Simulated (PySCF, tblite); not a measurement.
**C₅H₆NSe radical: geometry, infrared bands and EPR parameters**

Wanted: the infrared bands and EPR parameters of C₅H₆NSe radical (`[CH2]C1(C#N)C[Se]C1`), by calculation.

The runs use tblite 0.8.0 and PySCF 2.14.0, with density-fitted response routines of our own; the level of theory stands in each step. All values are computed, except where a source is named. Atoms count from 0, in the outputs and in this text.

**1. Starting geometry**

13 atoms, charge 0, multiplicity 2; geometry from: force field or distance geometry start.

Bonds of the start (Å): C0–C1 1.50, C1–C2 1.47, C2–N3 1.15, C1–C4 1.51, C4–Se5 1.97, Se5–C6 1.92, C6–C1 1.50, C0–H7 1.12, C0–H8 1.11, C4–H9 1.09, C4–H10 1.11, C6–H11 1.12, C6–H12 1.09.

**2. Relaxing the molecule with GFN2-xTB**

What the job is given:

```
{"job": {"kind": "relax", "xc": "GFN2-xTB", "basis": "xTB"}, "charge": 0, "multiplicity": 2}
C     -1.029200    -1.195900    -0.382300
C     -0.229300    -0.079400     0.221600
C     -0.713400     0.235400     1.574800
N     -1.111400     0.501800     2.615700
C      1.253300    -0.370400     0.281800
Se     1.233500    -0.051100    -1.665900
C      0.064200     1.094400    -0.661000
H     -2.049100    -0.778100    -0.567700
H     -0.573600    -1.607700    -1.306700
H      1.884800     0.378400     0.759300
H      1.517700    -1.441200     0.435400
H      0.568600     1.916300    -0.098600
H     -0.820400     1.398200    -1.224100
```

On the command line:

```
$ OMP_NUM_THREADS=1 python probes_run.py task.json out
```

The driver reads the jobs from task.json and runs them one after another.

The program printed:

```text
step      E/eV     max force
  0    -535.17689    3.018
  1    -535.54065    1.589
  2    -535.74927    1.141
  3    -535.87488    3.736
  4    -535.89709    4.140
  5    -535.99476    0.594
  6    -536.02610    0.463
  7    -536.07693    0.889
  8    -536.09572    0.627
  9    -536.12375    0.457
 10    -536.14822    0.639
 11    -536.17903    0.685
 12    -536.20563    0.539
 13    -536.23012    0.404
 14    -536.25213    0.552
 15    -536.27162    0.476
 16    -536.28712    0.395
 17    -536.29912    0.275
 18    -536.30892    0.316
 19    -536.31731    0.257
 20    -536.32422    0.202
 21    -536.32911    0.168
 22    -536.33234    0.137
 23    -536.33522    0.150
 24    -536.33805    0.147
 25    -536.33966    0.133
 26    -536.34124    0.096
 27    -536.34236    0.123
 28    -536.34400    0.156
 29    -536.34568    0.155
 30    -536.34771    0.144
 31    -536.34936    0.138
 32    -536.35114    0.104
 33    -536.35327    0.156
 34    -536.35598    0.173
 35    -536.35862    0.145
 36    -536.36045    0.110
 37    -536.36135    0.092
 38    -536.36206    0.065
 39    -536.36267    0.045
 40    -536.36321    0.040
 41    -536.36359    0.043
 42    -536.36384    0.037
 43    -536.36406    0.041
 44    -536.36436    0.049
 45    -536.36477    0.071
 46    -536.36526    0.070
 47    -536.36575    0.088
 48    -536.36631    0.102
 49    -536.36701    0.105
 50    -536.36776    0.099
 51    -536.36801    0.082
 52    -536.36864    0.059
 53    -536.36887    0.046
 54    -536.36930    0.046
 55    -536.36950    0.046
 56    -536.36977    0.043
 57    -536.36997    0.040
 58    -536.37026    0.040
 59    -536.37069    0.057
 60    -536.37114    0.051
 61    -536.37154    0.052
 62    -536.37190    0.062
 63    -536.37224    0.119
 64    -536.37288    0.087
 65    -536.37406    0.067
 66    -536.37483    0.081
 67    -536.37553    0.078
 68    -536.37629    0.081
 69    -536.37665    0.117
 70    -536.37727    0.057
 71    -536.37767    0.070
 72    -536.37831    0.072
 73    -536.37879    0.082
 74    -536.37923    0.050
 75    -536.37970    0.063
 76    -536.38024    0.050
 77    -536.38062    0.072
 78    -536.38077    0.134
 79    -536.38123    0.056
 80    -536.38154    0.050
 81    -536.38199    0.051
 82    -536.38234    0.040
 83    -536.38266    0.031
 84    -536.38289    0.031
 85    -536.38300    0.024
 86    -536.38309    0.045
 87    -536.38319    0.039
 88    -536.38343    0.027
 89    -536.38353    0.024
 90    -536.38363    0.030
 91    -536.38373    0.035
 92    -536.38387    0.045
 93    -536.38402    0.034
 94    -536.38413    0.020
 95    -536.38418    0.019
 96    -536.38423    0.020
 97    -536.38429    0.029
 98    -536.38438    0.038
 99    -536.38448    0.032
100    -536.38455    0.024
101    -536.38460    0.023
102    -536.38468    0.030
103    -536.38482    0.048
104    -536.38502    0.052
105    -536.38520    0.032
106    -536.38530    0.036
107    -536.38540    0.046
108    -536.38552    0.033
109    -536.38595    0.034
110    -536.38625    0.025
111    -536.38651    0.068
112    -536.38598    0.126
113    -536.38711    0.088
114    -536.38730    0.096
115    -536.38775    0.053
116    -536.38843    0.058
117    -536.38898    0.090
118    -536.38985    0.062
119    -536.39011    0.045
120    -536.39027    0.040
121    -536.39051    0.055
122    -536.39068    0.028
123    -536.39078    0.028
124    -536.39083    0.016
125    -536.39084    0.008
```

Hardware: 1 thread of Arm Neoverse V2, shared host.

Step by step: (not every step is listed)

```
step  energy from step 0 (eV)  largest force (eV/Å)
   0                   0.0000                3.0182
   1                  -0.3638                1.5895
   2                  -0.5724                1.1412
   3                  -0.6980                3.7363
   4                  -0.7202                4.1404
   5                  -0.8179                0.5943
   6                  -0.8492                0.4632
   7                  -0.9000                0.8887
   8                  -0.9188                0.6272
  19                  -1.1404                0.2571
  30                  -1.1708                0.1443
  41                  -1.1867                0.0428
  52                  -1.1918                0.0592
  63                  -1.1954                0.1188
  74                  -1.2023                0.0496
  85                  -1.2061                0.0240
  96                  -1.2073                0.0202
 107                  -1.2085                0.0459
 118                  -1.2130                0.0621
 120                  -1.2134                0.0401
 121                  -1.2136                0.0551
 122                  -1.2138                0.0280
 123                  -1.2139                0.0278
 124                  -1.2139                0.0156
 125                  -1.2140                0.0083
```

Distances of close pairs at the start and the end, largest changes first:

```
  bond  before (Å)  after (Å)  change (Å)
Se5–C6       1.921      1.981      +0.060
 C0–H7       1.118      1.073      -0.045
 C1–C6       1.498      1.542      +0.044
 C0–H8       1.110      1.073      -0.037
 C1–C4       1.512      1.542      +0.030
 C0–C1       1.500      1.472      -0.028
C6–H11       1.116      1.090      -0.026
C4–H10       1.114      1.088      -0.025
```

The final coordinates are the input of the step that follows.

**3. Vibrational analysis with GFN2-xTB**

What the job is given:

```
{"job": {"kind": "ir", "xc": "GFN2-xTB", "basis": "xTB"}, "charge": 0, "multiplicity": 2}
C     -1.095425    -1.030787    -0.372726
C     -0.129614    -0.037654     0.124924
C     -0.602687     0.257286     1.466911
N     -1.005910     0.463036     2.518175
C      1.340906    -0.500813     0.113129
Se     1.819994     0.743753    -1.351230
C      0.000211     1.231801    -0.740053
H     -2.017338    -0.707375    -0.815537
H     -0.967730    -2.068982    -0.135220
H      1.882620    -0.258101     1.027118
H      1.480464    -1.548938    -0.144233
H      0.015309     2.154895    -0.160749
H     -0.725188     1.302366    -1.548237
```

The program printed:

```text
mode    cm-1     km/mol
  1      43.3      7.15
  2     133.2      1.11
  3     146.1      7.50
  4     180.3      0.24
  5     321.4      1.69
  6     338.8      0.40
  7     345.7      1.93
  8     496.2     19.83
  9     503.3     10.72
 10     534.7     42.90
 11     604.8      8.94
 12     638.7     18.79
 13     780.0      0.27
 14     792.7      1.08
 15     823.5      6.40
 16     904.1      0.74
 17     968.8      0.04
 18    1021.5      0.04
 19    1088.8      7.29
 20    1137.9      4.80
 21    1142.7     17.99
 22    1166.5     22.65
 23    1238.0      0.72
 24    1382.2      1.23
 25    1416.7      0.07
 26    1419.4      4.86
 27    2370.3    238.13
 28    2979.2     11.12
 29    2980.1      7.27
 30    2995.7      8.42
 31    2998.5     17.88
 32    3134.9      3.71
 33    3181.8     11.88
```

The strongest bands and the atoms that carry them (share of the mass-weighted mode):

```
cm⁻¹  km/mol                                  atoms
 496    19.8                       C2 49 %, C0 11 %
 535    42.9     C0 26 %, H8 26 %, H7 25 %, C2 16 %
 639    18.8                       C4 31 %, C6 31 %
1143    18.0  H12 19 %, H10 19 %, H11 16 %, C1 15 %
1166    22.6             C1 34 %, H11 20 %, H9 19 %
2370   238.1                       C2 59 %, N3 40 %
2998    17.9                     H10 54 %, H12 39 %
3182    11.9              H8 45 %, H7 45 %, C0 10 %
```

**4. EPR parameters: B3LYP/def2-TZVP-core+pcH-1**

The job, as its differences from that of step 3:

```diff
@@ -1,2 +1,2 @@
-{"job": {"kind": "ir", "xc": "GFN2-xTB", "basis": "xTB"}, "charge": 0, "multiplicity": 2}
+{"job": {"kind": "epr", "basis": "pcH-1"}, "charge": 0, "multiplicity": 2}
 C     -1.095425    -1.030787    -0.372726
```

With the program's defaults for keys left out, this is: UKS B3LYP, def2-TZVP-core on Se, pcH-1 on C H N, non-relativistic, mean-field spin-orbit, GIAO.

The program printed:

```text
UKS, coarse grid
  cycle   1  E = -2650.32391868  |g| = 1.48e+00
  cycle   2  E = -2650.15229296  |g| = 8.96e-01
  cycle   3  E = -2650.05256659  |g| = 9.35e-01
  cycle   4  E = -2650.40079725  |g| = 1.64e-01
  cycle   5  E = -2650.40626157  |g| = 5.74e-02
  cycle   6  E = -2650.40756468  |g| = 1.96e-02
  cycle   7  E = -2650.40777185  |g| = 3.31e-03
  cycle   8  E = -2650.40777658  |g| = 1.19e-03
  cycle   9  E = -2650.40777825  |g| = 3.60e-04
UKS, final grid
  cycle   1  E = -2650.40773593  |g| = 1.90e-04
  cycle   2  E = -2650.40773595  |g| = 2.19e-04
  cycle   3  E = -2650.40773597  |g| = 1.13e-04
  cycle   4  E = -2650.40773598  |g| = 7.45e-05
  cycle   5  E = -2650.40773599  |g| = 3.28e-05
  cycle   6  E = -2650.40773599  |g| = 1.48e-05
E = -2650.40773599 Eh   <S^2> = 0.7539 (exact 0.7500)
g shifts (ppm)      1          2          3
  rmc          -152       -152       -152
  gc             26         25         23
  oz_so       -1454        355       5088
  total       -1579        228       4959
hyperfine (MHz)  atom isotope    a_iso     a_fc   dipolar eigenvalues
    0   13C      96.45      96.57    -82.25    -81.48    163.72
    1   13C     -28.31     -28.32     -2.42      0.63      1.78
    2   13C      96.26      96.28     -6.71     -3.05      9.76
    3   14N       1.73       1.73     -3.17     -2.67      5.84
    4   13C      20.20      20.18     -2.21     -2.00      4.21
    5  77Se       0.55       0.84     -3.38     -3.32      6.70
    6   13C      19.36      19.33     -2.16     -1.95      4.11
    7    1H     -62.60     -62.62    -39.16     -0.94     40.10
    8    1H     -62.56     -62.58    -39.15     -0.95     40.10
    9    1H      -0.31      -0.31     -2.32     -1.55      3.87
   10    1H      -1.95      -1.97     -4.26     -2.77      7.03
   11    1H      -0.40      -0.40     -2.30     -1.55      3.85
   12    1H      -1.95      -1.97     -4.22     -2.78      7.00
```

Wall time 2.3 min (1 thread of Arm Neoverse V2, shared host); peak memory 1.2 GiB.

Principal g values 2.00074, 2.00255, 2.00728; g(iso) = 2.00352, against 2.00232 for a free electron.

Mean a(iso) over the nuclei that a row names, and the largest dipolar term of the row (other rows stand at the frozen geometry):

```
  nuclei  isotope  a(iso) (MHz)  a(iso) (G, at g = 2.0023)  largest dipolar term (MHz)
      C0      13C          96.4                       34.4                       163.7
      C2      13C          96.3                       34.3                         9.8
  H7, H8       1H         -62.6                      -22.3                        40.1
      C1      13C         -28.3                      -10.1                        -2.4
  C4, C6      13C          19.8                        7.1                         4.2
H10, H12       1H          -2.0                       -0.7                         7.0
      N3      14N           1.7                        0.6                         5.8
     Se5     77Se           0.5                        0.2                         6.7
 H9, H11       1H          -0.4                       -0.1                         3.9
```

Mulliken spin populations:

C0 1.06; C1 -0.06; C2 0.00; N3 0.06; C4 0.01; Se5 0.00; C6 0.01; H7 -0.04; H8 -0.04; H9 0.00; H10 0.00; H11 0.00; H12 0.00

In first order the couplings over 0.8 MHz of 1H, 14N give 27 distinct lines over 47.3 G, if the averaged nuclei exchange fast; the same motion can average rows kept apart here too.

Orbitals, density, ELF and potential are computed afterwards from the orbital file.

ELF in a plane through or near 6 of the atoms.

Ten even steps from ' ' (0.00) to '@' (1.00):
```
                                                        
                                                        
                                                        
                    ::++####--                          
                    ##@@@@@@%%--                        
                  ..%%@@@@@@@@--    ::--::              
        ..........::**@@@@@@++    ++@@@@@@**..          
    ..::========++++****##++..  ==%%@@@@@@%%..          
    --++####==::--****++--::..::++%%@@@@@@**..          
  ..++##%%##--**==..==::..::++##--::**%%++--            
  ..++##%%**--**==::==::..::++##==::**%%**--            
    --++####==::--****++--::..::++%%@@@@@@##..          
    ..::==++====++++****##++..  --%%@@@@@@%%::          
        ..........::**@@@@@@++    ++@@@@@@**..          
                  ..%%@@@@@@@@--    ..--::              
                    **@@@@@@%%--                        
                    ::++####==..                        
                                                        
                                                        
                                                        
```
The map spans 9.7 Å across and 9.1 Å up, centred on the molecule. Atoms in the plane (x, y in Å): C0 (1.3, 0.0), Se5 (-2.3, 0.0), H7 (1.8, 0.9), H8 (1.8, -0.9), H10 (-0.5, -1.9), H12 (-0.5, 1.9).

On the surface of density 0.002 e/bohr³ the electrostatic potential runs from -1.70 V near N3 to 1.26 V near H7.

The spin density lies nearest to C0 64 %; H7, H8 about 10 % each.

**5. Outcome**

| quantity | value |
| --- | --- |
| strongest single infrared mode (GFN2-xTB) | 2370 cm⁻¹, 238 km/mol |
| zero-point energy (GFN2-xTB) | 57.5 kcal/mol |
| g(iso) (B3LYP) | 2.00352 |
| ⟨S²⟩ | 0.754 (exact 0.75) |
| largest a(iso) (averaged by class) | 13C on C0, 96.4 MHz |
| potential on the surface of density 0.002 e/bohr³, 1st and 99th percentile | -1.70 V and 1.26 V |

What this shows: Over 125 steps the energy fell by 1.214 eV; of the close pairs, Se5–C6 changed most, 1.921 to 1.981 Å. All 33 modes are real, so the xTB geometry is a minimum. The strongest single mode, at 2370 cm⁻¹, moves mainly C2 and N3. GFN2-xTB is a fitted tight-binding method: band positions and strengths are rough. Its intensities can rank the bands wrongly. C0 carries the largest spin population, 1.06 e. The isotropic g lies 1.2 ppt above the free-electron value. The hyperfine terms hold no scalar relativity, which the heavier nuclei need. These values are for one conformer; the search (at its own cheap level) found 1 more, at 0.12 kcal/mol, and measured spectra average over such forms.
